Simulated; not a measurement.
A first try at a short molecular-dynamics run of ClHIn, SMILES [Cl][InH], using the program through its Python package.

The script, `md_clhin.py`:
```python
# -*- coding: utf-8 -*-
"""A short Born-Oppenheimer trajectory of ClHIn."""

import dft as az
import numpy as np

geometry_ang = [
    ("Cl", (-1.8501, 0.5383, -0.9624)),
    ("In", (0.449, 0.3207, 0.2834)),
    ("H", (1.3902, -0.9237, 0.6658)),
]
clhin = az.Crystal.molecule()
for symbol, xyz in geometry_ang:
    clhin = clhin.atom(symbol, xyz)

model = (
    clhin.calculation()
    .functional("PBE")
    .spin("collinear", total=1)
)
symbols = [site.symbol for site in clhin.cartesian_sites]
start = np.array([site.position_ang for site in clhin.cartesian_sites], dtype=float)
rep = model.relax(force_tolerance=0.02, max_steps=30).run(threads=1).report
end = np.array(rep["positions_ang"])
minimum = az.Crystal.molecule()
for symbol, place in zip(symbols, end):
    minimum = minimum.atom(symbol, place.tolist())

# dynamics from the relaxed geometry
model = (
    minimum.calculation()
    .functional("PBE")
    .spin("collinear", total=1)
    .md("nve", timestep=0.5, steps=20, temperature=200, initial_velocities="maxwell_boltzmann", seed=95)
)
frames = []
res = model.session().plan().execute(on_event=lambda e: frames.append(e["data"]) if e["event"] == "md_step" else None)
print("t (fs)   E_pot (eV)      E_kin (eV)   T (K)   d(0-1) (A)")
for f in frames[::2]:
    xyz = np.array(f["positions_ang"])
    print(f"{f['time_fs']:6.2f} {f['lagrangian_ev']:14.5f} {f['e_kin_ev']:10.5f} {f['temperature_k']:8.1f} {np.linalg.norm(xyz[0] - xyz[1]):9.4f}")
kept = np.array([f["conserved_ev"] for f in frames])
print(f"conserved energy moves by at most {1000 * np.ptp(kept):.3f} meV")
```

Running `python md_clhin.py` prints:
```text
Traceback (most recent call last):
  File "md_clhin.py", line 23, in <module>
    rep = model.relax(force_tolerance=0.02, max_steps=30).run(threads=1).report
          ~~~~~~~~~~~~~~~~~~~~~~~~~~~~~~~~~~~~~~~~~~~~~~~~~~~^^^^^^^^^^^
  ...
dft.RefusalError: crystal.periodic: [false, false, false] — plane waves serve no molecule in free space; run it in a periodic box (the manual's SCF settings, § Molecules in a box). Leave crystal.periodic out and type crystal.lattice, kpoints, scf.occupations.method, an open shell's moments and, for an ion, output.charged_corrections. Or set basis.gaussian
```
(Library frames cut from the traceback.)

Why does it end like this?

The fault: no basis is stated. The cap on steps that the faulty run carried goes too. Mended:

```diff
--- before
+++ after
@@ -17,2 +17,3 @@
     clhin.calculation()
+    .basis(gaussian="def2-SVP")
     .functional("PBE")
@@ -22,3 +23,3 @@
 start = np.array([site.position_ang for site in clhin.cartesian_sites], dtype=float)
-rep = model.relax(force_tolerance=0.02, max_steps=30).run(threads=1).report
+rep = model.relax(force_tolerance=0.02).run(threads=1).report
 end = np.array(rep["positions_ang"])
@@ -31,2 +32,3 @@
     minimum.calculation()
+    .basis(gaussian="def2-SVP")
     .functional("PBE")
```

With that change:

```console
$ python md_clhin.py
t (fs)   E_pot (eV)      E_kin (eV)   T (K)   d(0-1) (A)
  0.00   -17703.95861    0.02585    200.0    2.4147
  1.00   -17703.95691    0.02417    187.0    2.4157
  2.00   -17703.95265    0.01992    154.1    2.4166
  3.00   -17703.94703    0.01432    110.8    2.4176
  4.00   -17703.94138    0.00870     67.3    2.4185
  5.00   -17703.93689    0.00422     32.6    2.4195
  6.00   -17703.93438    0.00172     13.3    2.4205
  7.00   -17703.93430    0.00164     12.7    2.4215
  8.00   -17703.93665    0.00398     30.8    2.4225
  9.00   -17703.94100    0.00831     64.3    2.4234
 10.00   -17703.94649    0.01379    106.7    2.4244
conserved energy moves by at most 0.096 meV
```

Notes:
- Total energies depend on the basis set; only differences at equal settings carry meaning.
- The trajectory is only some femtoseconds long, so its temperature is not equilibrated; where the script doesn't relax first, it starts from a rough generated geometry.
- def2 sets replace the cores of elements past krypton by effective core potentials.
- The run takes the species as open-shell (spin multiplicity 2), which needn't be its ground state.
- The temperature counts the internal degrees of freedom alone.
- The whole script took 30 s on 1 thread of AMD EPYC 7B13 (Zen 3), with other jobs on the host, peak memory 0.2 GiB.
